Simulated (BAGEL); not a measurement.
# C2HBrF2 (2-bromo-1,1-difluoroethene): HF/6-31G(d) (density fitting with qzvpp-jkfit, spherical functions)

Aim: the vertical ionisation energy of C2HBrF2 (2-bromo-1,1-difluoroethene) at HF/6-31G* (density fitting with qzvpp-jkfit, spherical functions), from 2 runs. 

The results are computed with BAGEL 1.2.2.

6 further runs of the same task are left out: 6 that didn't finish. Runs told in other sessions of the task aren't counted.

### 1 The structure to begin with

C2HBrF2 has 6 atoms, charge 0, and is taken as a singlet. SMILES: `FC(F)=CBr`. Geometry: relaxed at GFN2-xTB.

Bond lengths: F1–C2 1.326 Å, C2–F3 1.318 Å, C2–C4 1.322 Å, C4–Br5 1.873 Å, C4–H6 1.076 Å. Angles: F1–C2–F3 110.4°, F1–C2–C4 123.0°, F3–C2–C4 126.6°, C2–C4–Br5 122.3°, C2–C4–H6 121.3°, Br5–C4–H6 116.4°.

### 2 A single-point energy at HF/6-31G(d) (density fitting with qzvpp-jkfit, spherical functions)

input.json reads:

```json
{ "bagel": [

{
  "title": "molecule",
  "basis": "6-31gs.json",
  "df_basis": "qzvpp-jkfit",
  "angstrom": "true",
  "geometry": [
    { "atom": "F", "xyz": [    0.878800,   -0.883860,    1.362300 ] },
    { "atom": "C", "xyz": [    0.254240,   -0.583110,    0.232500 ] },
    { "atom": "F", "xyz": [    0.139890,   -1.653530,   -0.528350 ] },
    { "atom": "C", "xyz": [   -0.177000,    0.633830,   -0.050370 ] },
    { "atom": "Br", "xyz": [   -1.058630,    1.037130,   -1.653400 ] },
    { "atom": "H", "xyz": [   -0.037290,    1.449540,    0.637320 ] }
  ]
},
{ "title": "hf", "charge": 0 },
{ "title": "print", "file": "orbitals.molden", "orbitals": "true" }

]}
```

The basis set 6-31G* is read from a file made from the Basis Set Exchange's data (not shown).

Launch:

```console
$ BAGEL_NUM_THREADS=1 BAGEL input.json > input.out
```

What it wrote:

```text
* using 1 threads per process

  ===============================================================
  ===============================================================

  *** Geometry ***

  { "atom" : "F", "xyz" : [      1.660691,     -1.670253,      2.574374 ] },
  { "atom" : "C", "xyz" : [      0.480444,     -1.101918,      0.439361 ] },
  { "atom" : "F", "xyz" : [      0.264354,     -3.124719,     -0.998437 ] },
  { "atom" : "C", "xyz" : [     -0.334482,      1.197765,     -0.095186 ] },
  { "atom" : "Br", "xyz" : [     -2.000521,      1.959892,     -3.124473 ] },
  { "atom" : "H", "xyz" : [     -0.070468,      2.739234,      1.204360 ] },

  Number of auxiliary basis functions:      588

  Since a DF basis is specified, we compute 2- and 3-index integrals:
    o Being stored without compression. Storage requirement is 0.038 GB

  Number of basis functions:       90
  Number of electrons      :       66

    * METHOD: MOLECULE                             0.33

  *** RHF ***

  === Nuclear Repulsion ===
   309.5035609638

      * DIIS with orbital gradients will be used.

  === RHF iteration (6-31gs.json) ===
      0      -2847.09077198          0.01654025           0.12
      1      -2847.19478232          0.01057932           0.11
      2      -2847.24504250          0.00123488           0.11
      3      -2847.24649586          0.00026200           0.11
      4      -2847.24657510          0.00013086           0.11
      5      -2847.24659201          0.00003678           0.11
      6      -2847.24659449          0.00001557           0.11
      7      -2847.24659478          0.00000394           0.11
      8      -2847.24659480          0.00000167           0.12
      9      -2847.24659480          0.00000084           0.11
     10      -2847.24659480          0.00000024           0.11
     11      -2847.24659480          0.00000010           0.11
     12      -2847.24659480          0.00000003           0.12
     13      -2847.24659480          0.00000001           0.11
     14      -2847.24659480          0.00000001           0.11
    * SCF iteration converged.

    * Permanent dipole moment:
           (   -0.078023,    -0.306195,    -0.310263) a.u.

    * METHOD: HF                                   1.96

    * METHOD: PRINT                                0.01

  ===============================================================
```

It took 2.5 s on 1 thread of Arm Neoverse V2, shared host; peak memory 0.16 GiB.

### 3 The doublet cation

Edit input.json of step 2 so:

```diff
@@ -6,3 +6,3 @@
   "df_basis": "qzvpp-jkfit",
-  "angstrom": "true",
+  "angstrom": true,
   "geometry": [
@@ -16,4 +16,12 @@
 },
-{ "title": "hf", "charge": 0 },
-{ "title": "print", "file": "orbitals.molden", "orbitals": "true" }
+{
+  "title": "uhf",
+  "charge": 1,
+  "nopen": 1
+},
+{
+  "title": "print",
+  "file": "orbitals.molden",
+  "orbitals": true
+}
```

The basis set 6-31G* is read from a file made from the Basis Set Exchange's data (not shown).

Launch:

```console
$ BAGEL_NUM_THREADS=1 BAGEL input.json > input.out
```

What it wrote:

```text
* using 1 threads per process

  ===============================================================
  ===============================================================

  *** Geometry ***

  { "atom" : "F", "xyz" : [      1.660691,     -1.670253,      2.574374 ] },
  { "atom" : "C", "xyz" : [      0.480444,     -1.101918,      0.439361 ] },
  { "atom" : "F", "xyz" : [      0.264354,     -3.124719,     -0.998437 ] },
  { "atom" : "C", "xyz" : [     -0.334482,      1.197765,     -0.095186 ] },
  { "atom" : "Br", "xyz" : [     -2.000521,      1.959892,     -3.124473 ] },
  { "atom" : "H", "xyz" : [     -0.070468,      2.739234,      1.204360 ] },

  Number of auxiliary basis functions:      588

  Since a DF basis is specified, we compute 2- and 3-index integrals:
    o Being stored without compression. Storage requirement is 0.038 GB

  Number of basis functions:       90
  Number of electrons      :       66

    * METHOD: MOLECULE                             0.35

  *** Open-shell HF ***

  === Nuclear Repulsion ===
   309.5035609638

      * DIIS with orbital gradients will be used.

  === UHF iteration (6-31gs.json) ===
      0      -2846.68263783          0.04055234           0.27
      1      -2846.80020842          0.03002432           0.26
      2      -2846.85270979          0.02129545           0.26
      3      -2846.90791372          0.00108571           0.27
      4      -2846.90838481          0.00060069           0.27
      5      -2846.90850879          0.00020467           0.27
      6      -2846.90856837          0.00013674           0.26
      7      -2846.90859868          0.00008894           0.25
      8      -2846.90862339          0.00005735           0.24
      9      -2846.90863516          0.00003864           0.25
     10      -2846.90864072          0.00002993           0.25
     11      -2846.90864394          0.00002280           0.27
     12      -2846.90864730          0.00000900           0.27
     13      -2846.90864744          0.00000476           0.26
     14      -2846.90864751          0.00000202           0.26
     15      -2846.90864753          0.00000135           0.27
     16      -2846.90864754          0.00000057           0.27
     17      -2846.90864754          0.00000032           0.26
     18      -2846.90864754          0.00000015           0.26
     19      -2846.90864754          0.00000009           0.26
     20      -2846.90864754          0.00000005           0.27
     21      -2846.90864754          0.00000003           0.27
     22      -2846.90864754          0.00000001           0.27
     23      -2846.90864754          0.00000000           0.27
    * SCF iteration converged.

    * S^2 (UHF) is 0.7603

    * Permanent dipole moment:
           (   -0.286874,    -0.401011,    -0.783395) a.u.

    * METHOD: UHF                                  6.62

    * METHOD: PRINT                                0.01

  ===============================================================
```

It took 7.2 s on 1 thread of Arm Neoverse V2, shared host; peak memory 0.16 GiB.

### 4 Results

Level: HF/6-31G* (density fitting with qzvpp-jkfit, spherical functions).

| quantity | value |
| --- | --- |
| singlet C2HBrF2: total energy | -2847.24659 Eh |
| singlet C2HBrF2: dipole moment | 1.13 D |
| singlet C2HBrF2: HOMO energy | -10.09 eV |
| singlet C2HBrF2: LUMO energy | 3.97 eV |
| singlet C2HBrF2: HOMO–LUMO gap | 14.06 eV |
| doublet cation: total energy | -2846.90865 Eh |
| doublet cation: ⟨S²⟩ | 0.760 |
| vertical ionisation energy (to the doublet cation) | 9.196 eV |

Removing an electron at fixed nuclei costs 9.20 eV (887 kJ/mol). The negative HOMO energy of the first species, 10.09 eV, lies 0.89 eV above that difference.
